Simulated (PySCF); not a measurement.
# CH2FNOSn (SMILES O=C=[N][SnH2][F]) at 3 levels

We compute a comparison of 3 runs (HF/STO-3G, PBE0/def2-SVP, BP86/def2-TZVP) of CH2FNOSn. Input form: a Python script.

The results are computed with PySCF 2.14.0.

### 1 The system as given

The species is CH2FNOSn (7 atoms), meant as a singlet with charge 0. As SMILES, `O=C=[N][SnH2][F]`. The coordinates come from a PBE0-D4/def2-TZVP relaxation. This is one conformer, not always the lowest.

Bond lengths: O1–C2 1.165 Å, C2–N3 1.203 Å, N3–Sn4 2.002 Å, Sn4–F5 1.915 Å, Sn4–H6 1.690 Å, Sn4–H7 1.694 Å. Angles: O1–C2–N3 176.3°, C2–N3–Sn4 138.7°, N3–Sn4–F5 104.6°, N3–Sn4–H6 107.3°, N3–Sn4–H7 109.3°, F5–Sn4–H6 107.1°, F5–Sn4–H7 106.4°, H6–Sn4–H7 120.9°.

### 2 Energy and gradient at HF/STO-3G (run 1)

job.py

```python
# O=C=[N][SnH2][F]
import pyscf.grad
from pyscf import gto

molecule = gto.Mole()
molecule.atom = '''
O     -0.221700    -2.869300    -0.931600
C     -0.121500    -1.906800    -0.283800
N     -0.020900    -0.958200     0.449400
Sn     0.157400     1.031600     0.318500
F     -0.877100     1.510000    -1.220100
H     -0.618600     1.696100     1.665200
H      1.763800     1.428500    -0.043200
'''
molecule.basis = 'sto-3g'
molecule.verbose = 3
molecule.max_memory = 1860
molecule.spin = 0
molecule.build()

mf = molecule.RHF()
mf.conv_tol = 1e-10
mf.kernel()
if not mf.converged:
    mf = mf.newton().run(mf.mo_coeff, mf.mo_occ)

e_final = mf.e_tot
print('E = %.10f Eh' % e_final)
grad = mf.Gradients().kernel()
dip = mf.dip_moment()
pop, q = mf.mulliken_pop()
```

Run with:

```
OMP_NUM_THREADS=1 python job.py
```

Log:

```text
converged SCF energy = -6227.49570666247
[... 11 lines left out ...]
Dipole moment(X, Y, Z, Debye):  1.25659,  3.02073,  1.55773
[... 57 lines left out ...]
charge of    6H =     -0.17663
```

Wall time 9.6 s (1 thread of Intel Xeon at 2.50GHz (Skylake/Cascade Lake), shared host); peak memory 0.12 GiB.

### 3 Energy and gradient at PBE0/def2-SVP (core potential) (run 2)

calc.py

```python
from pyscf import gto, dft

mol = gto.Mole()
mol.atom = [
    ('O', (-0.221700, -2.869300, -0.931600)),
    ('C', (-0.121500, -1.906800, -0.283800)),
    ('N', (-0.020900, -0.958200, 0.449400)),
    ('Sn', (0.157400, 1.031600, 0.318500)),
    ('F', (-0.877100, 1.510000, -1.220100)),
    ('H', (-0.618600, 1.696100, 1.665200)),
    ('H', (1.763800, 1.428500, -0.043200)),
]
mol.max_memory = 1860
mol.verbose = 4
mol.charge = 0
mol.basis = 'def2-svp'
mol.ecp = {'Sn': 'def2-svp'}
mol.build()

calc0 = dft.RKS(mol)
calc0.xc = 'pbe0'
calc0.conv_tol = 1e-10
calc0.grids.level = 5
calc0.kernel()
if not calc0.converged:
    calc0 = calc0.newton().run(calc0.mo_coeff, calc0.mo_occ)

e_tot = calc0.e_tot
print('Final energy', e_tot)
grad = calc0.nuc_grad_method().kernel()
calc0.analyze()
```

Run with:

```
OMP_NUM_THREADS=1 python calc.py
```

Log:

```text
PySCF version 2.14.0

[... 113 lines left out ...]
MO #7   energy= -3.53421580076334  occ= 2
[... 16 lines left out ...]
MO #24  energy= -0.392290292159561 occ= 2
[... 16 lines left out ...]
MO #41  energy= 0.411823535132175  occ= 0
[... 16 lines left out ...]
MO #58  energy= 1.24360141754862   occ= 0
[... 16 lines left out ...]
MO #75  energy= 2.54194738737625   occ= 0
[... 16 lines left out ...]
MO #92  energy= 51.9566200859541   occ= 0
[... 102 lines left out ...]
Dipole moment(X, Y, Z, Debye):  1.73725,  2.39844,  2.35010
```

It took 77 s on 1 thread of Intel Xeon at 2.50GHz (Skylake/Cascade Lake), shared host; peak memory 0.9 GiB.

### 4 Energy and gradient at BP86/def2-TZVP (core potential) (run 3)

job.py

```python
from pyscf import gto, dft

mol = gto.M(
    atom='''
O     -0.221700    -2.869300    -0.931600
C     -0.121500    -1.906800    -0.283800
N     -0.020900    -0.958200     0.449400
Sn     0.157400     1.031600     0.318500
F     -0.877100     1.510000    -1.220100
H     -0.618600     1.696100     1.665200
H      1.763800     1.428500    -0.043200
''',
    max_memory=1860,
    spin=0,
    ecp={'Sn': 'def2-svp'},
    basis='def2-tzvp',
    verbose=4,
)

myscf = dft.RKS(mol, xc='bp86')
myscf.conv_tol = 1e-10
myscf.grids.level = 5
myscf.kernel()
if not myscf.converged:
    myscf = myscf.newton().run(myscf.mo_coeff, myscf.mo_occ)

energy = myscf.e_tot
print('E = %.10f Eh' % energy)
grad = myscf.nuc_grad_method().kernel()
myscf.analyze()
```

Run with:

```
OMP_NUM_THREADS=1 python job.py
```

Log:

```text
PySCF version 2.14.0

[... 131 lines left out ...]
MO #21  energy= -0.413137528256274 occ= 2
[... 32 lines left out ...]
MO #54  energy= 0.519179343296799  occ= 0
[... 32 lines left out ...]
MO #87  energy= 1.44346686945956   occ= 0
[... 32 lines left out ...]
MO #120 energy= 2.65855633230621   occ= 0
[... 32 lines left out ...]
MO #153 energy= 5.35742054841739   occ= 0
[... 32 lines left out ...]
MO #186 energy= 114.062328443338   occ= 0
[... 196 lines left out ...]
Dipole moment(X, Y, Z, Debye):  1.64460,  2.28167,  2.33919
```

Wall time 4.2 min (1 thread of Intel Xeon at 2.50GHz (Skylake/Cascade Lake), shared host); peak memory 2.7 GiB.

### 5 The series

```tsv
run	level	core potential	integration grid	energy (Eh)	dipole moment (D)	HOMO energy (eV)	LUMO energy (eV)	wall time
1	HF/STO-3G	–	–	-6227.495707	3.62	-7.92	8.72	9.6 s
2	PBE0/def2-SVP (core potential)	def2-svp	5	-482.968581	3.78	-8.52	-0.76	77 s
3	BP86/def2-TZVP (core potential)	def2-svp	5	-483.708900	3.66	-7.35	-2.12	4.2 min
```

### 6 Summary of results

```
                       quantity          value
            run 3: total energy  -483.70890 Eh
           run 3: dipole moment         3.66 D
             run 3: HOMO energy       -7.35 eV
             run 3: LUMO energy       -2.12 eV
           run 3: HOMO–LUMO gap        5.23 eV
run 3: largest force on an atom     1.544 eV/Å
```

What this shows: The dipole moment (its size) runs from 3.62 D (HF/STO-3G) to 3.78 D (PBE0/def2-SVP). The two ends differ in method and basis and core potential. The HOMO–LUMO gap runs from 5.23 eV (BP86/def2-TZVP) to 16.63 eV (HF/STO-3G). Totals of different functionals can't be ranked against each other. Some runs of one species differ in core potentials or relativity; totals across that change don't compare. In run 1 the basis is minimal, so the values are rough. In run 1 relativity is left out where basis or elements ask for it. All runs together took 5.6 min, the longest 4.2 min.
